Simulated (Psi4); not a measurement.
**InH2O (SMILES [OH][InH]) at UHF/def2-SVPD (density fitting, core potential)**

What is the vertical doublet–quartet gap of InH2O at UHF/def2-SVPD (density fitting, core potential)? 

The calculation is run with Psi4 1.11.

1 further run of the same task is left out (it didn't finish).

## Step 1: The system as given

InH2O has 4 atoms, charge 0, and is taken as a doublet. As SMILES, `[OH][InH]`. The shape is that of a PBE0-D4/def2-TZVP optimisation.

Bond lengths: O1–In2 2.003 Å, O1–H3 0.960 Å, In2–H4 1.767 Å. Angles: O1–In2–H4 113.8°, In2–O1–H3 115.0°.

## Step 2: The response to a field at UHF/def2-SVPD (density fitting, core potential)

File run.py:

```python
import psi4

psi4.set_memory(1600000000)
psi4.set_num_threads(1)
psi4.core.set_output_file('psi4.out', False)

m = psi4.geometry("""
0 2
O     -0.298400    -1.020600     0.295000
In     0.563900     0.746600    -0.088500
H      0.236800    -1.629400     0.809100
H     -0.446700     1.843000    -1.036000
no_reorient
no_com
""")

psi4.set_options(dict(reference='uhf'))

e_tot, wfn = psi4.properties("scf/def2-SVPD", properties=['dipole_polarizabilities'], molecule=m, return_wfn=True)
print(f'total energy {e_tot:.8f} hartree = {e_tot * 27.211386:.5f} eV')
```

Launch:

```console
$ python run.py
```

psi4.out:

```text
[...]
    !!!  WARNING: ECP capability is in beta. Please check occupations closely.  !!!
[...]
  Running in c1 symmetry.
[...]
  Nuclear repulsion =   60.887027745392608
[...]
  Multiplicity = 2
[...]
  Nalpha       = 16
  Nbeta        = 15
[...]
    Number of basis functions: 71
[...]
   @DF-UHF iter   1:  -264.98483119021370   -1.30331e+00   8.80617e-03 ADIIS/DIIS
[...]
   @DF-UHF iter  10:  -265.16183646005453   -9.86517e-08   8.01123e-07 DIIS
[...]
   @S^2 Observed:                7.659753053E-01
[...]
    Orbital Energies [Eh]
    ---------------------
    Alpha Occupied:
       1A    -20.524744     2A     -5.396043     3A     -3.655105
       4A     -3.650348     5A     -3.645801     6A     -1.259542
       7A     -1.041989     8A     -1.038658     9A     -1.035893
      10A     -1.034487    11A     -1.026874    12A     -0.628429
      13A     -0.532128    14A     -0.473481    15A     -0.462103
      16A     -0.310922
    Alpha Virtual:
      17A      0.021248    18A      0.054596    19A      0.073957
      20A      0.099822    21A      0.115480    22A      0.120115
      23A      0.127054    24A      0.131690    25A      0.166237
[...]
  @DF-UHF Final Energy:  -265.16183646005453
   => Energetics <=
    Nuclear Repulsion Energy =             60.8870277453926079
    One-Electron Energy =                -561.1347611098588004
    Two-Electron Energy =                 235.0858969044116122
    Total Energy =                       -265.1618364600545874
  UHF NO Occupations:
  HONO-2 :   14  A 1.9988305
  HONO-1 :   15  A 1.9935902
[...]
 Multipole Moments:
 ------------------------------------------------------------------------------------
     Multipole            Electronic (a.u.)      Nuclear  (a.u.)        Total (a.u.)
 ------------------------------------------------------------------------------------
 L = 1.  Multiply by 2.5417464519 to convert [e a0] to [Debye]
 Dipole X            :        -16.5860456           17.4701401            0.8840944
 Dipole Y            :        -14.1853079           14.6026697            0.4173618
 Dipole Z            :         -0.2971578            0.5189188            0.2217610
 Magnitude           :                                                    1.0024928
[...]
```

The script printed:

```text
total energy -265.16183646 hartree = -7215.42108 eV
```

It took 2.3 s on 1 thread of Intel Xeon 6975P-C (Granite Rapids), shared host; peak memory 0.2 GiB.

## Step 3: The quartet, same level

File input.inp:

```
memory 1600 mb

molecule geom {
  0 4
  O     -0.56389428    -1.92865448     0.55746921
  In     1.06561656     1.41086952    -0.16724076
  H      0.44748715    -3.07911975     1.52897741
  H     -0.84414066     3.48276525    -1.95775627
  units au
  no_reorient
  no_com
}

set reference uhf

e_tot = properties("hf/def2-SVPD", properties=['dipole_polarizabilities'])
print_variables()
```

Launch:

```console
$ psi4 -i input.inp -o input.out -n 1
```

input.out:

```text
[...]
    !!!  WARNING: ECP capability is in beta. Please check occupations closely.  !!!
[...]
  Running in c1 symmetry.
[...]
  Nuclear repulsion =   60.887027802252781
[...]
  Multiplicity = 4
[...]
  Nalpha       = 17
  Nbeta        = 14
[...]
    Number of basis functions: 71
[...]
   @DF-UHF iter   1:  -264.79089660916350   -1.12042e+00   8.90207e-03 DIIS/ADIIS
[...]
   @DF-UHF iter  12:  -264.98972402880179   -1.19257e-07   6.05597e-07 DIIS
[...]
   @S^2 Observed:                3.772445914E+00
[...]
    Orbital Energies [Eh]
    ---------------------
    Alpha Occupied:
       1A    -20.553381     2A     -5.413324     3A     -3.673534
       4A     -3.663820     5A     -3.663790     6A     -1.294197
       7A     -1.074263     8A     -1.053616     9A     -1.052699
      10A     -1.045818    11A     -1.044218    12A     -0.714895
      13A     -0.631504    14A     -0.540279    15A     -0.502942
      16A     -0.360583    17A     -0.222537
    Alpha Virtual:
      18A      0.046961    19A      0.058205    20A      0.081858
      21A      0.105654    22A      0.114400    23A      0.119606
      24A      0.127665    25A      0.136063    26A      0.197052
[...]
  @DF-UHF Final Energy:  -264.98972402880179
   => Energetics <=
    Nuclear Repulsion Energy =             60.8870278022527813
    One-Electron Energy =                -560.3341302677966951
    Two-Electron Energy =                 234.4573784367421467
    Total Energy =                       -264.9897240288017883
  UHF NO Occupations:
  HONO-2 :   15  A 1.0000000
  HONO-1 :   16  A 1.0000000
[...]
 Multipole Moments:
 ------------------------------------------------------------------------------------
     Multipole            Electronic (a.u.)      Nuclear  (a.u.)        Total (a.u.)
 ------------------------------------------------------------------------------------
 L = 1.  Multiply by 2.5417464519 to convert [e a0] to [Debye]
 Dipole X            :        -17.3247076           17.4701400            0.1454325
 Dipole Y            :        -13.9711729           14.6026696            0.6314967
 Dipole Z            :         -0.7307010            0.5189189           -0.2117822
 Magnitude           :                                                    0.6817553
[...]
```

It took 2.4 s on 1 thread of Intel Xeon 6975P-C (Granite Rapids), shared host; peak memory 0.2 GiB.

## Step 4: Summary of results

Level: UHF/def2-SVPD (density fitting, core potential).

```
                                        quantity          value
                           doublet: total energy  -265.16184 Eh
                          doublet: dipole moment         2.55 D
     doublet: HOMO energy (highest over α and β)       -8.46 eV
      doublet: LUMO energy (lowest over α and β)        0.12 eV
                                   doublet: ⟨S²⟩          0.766
             doublet: mean static polarisability     47.8 bohr³
                           quartet: total energy  -264.98972 Eh
                          quartet: dipole moment         1.73 D
     quartet: HOMO energy (highest over α and β)       -6.06 eV
      quartet: LUMO energy (lowest over α and β)       -2.98 eV
                                   quartet: ⟨S²⟩          3.772
             quartet: mean static polarisability     76.0 bohr³
vertical energy of the quartet above the doublet       4.683 eV
```

In words: At this shape the quartet lies 4.68 eV (108 kcal/mol) above the doublet.
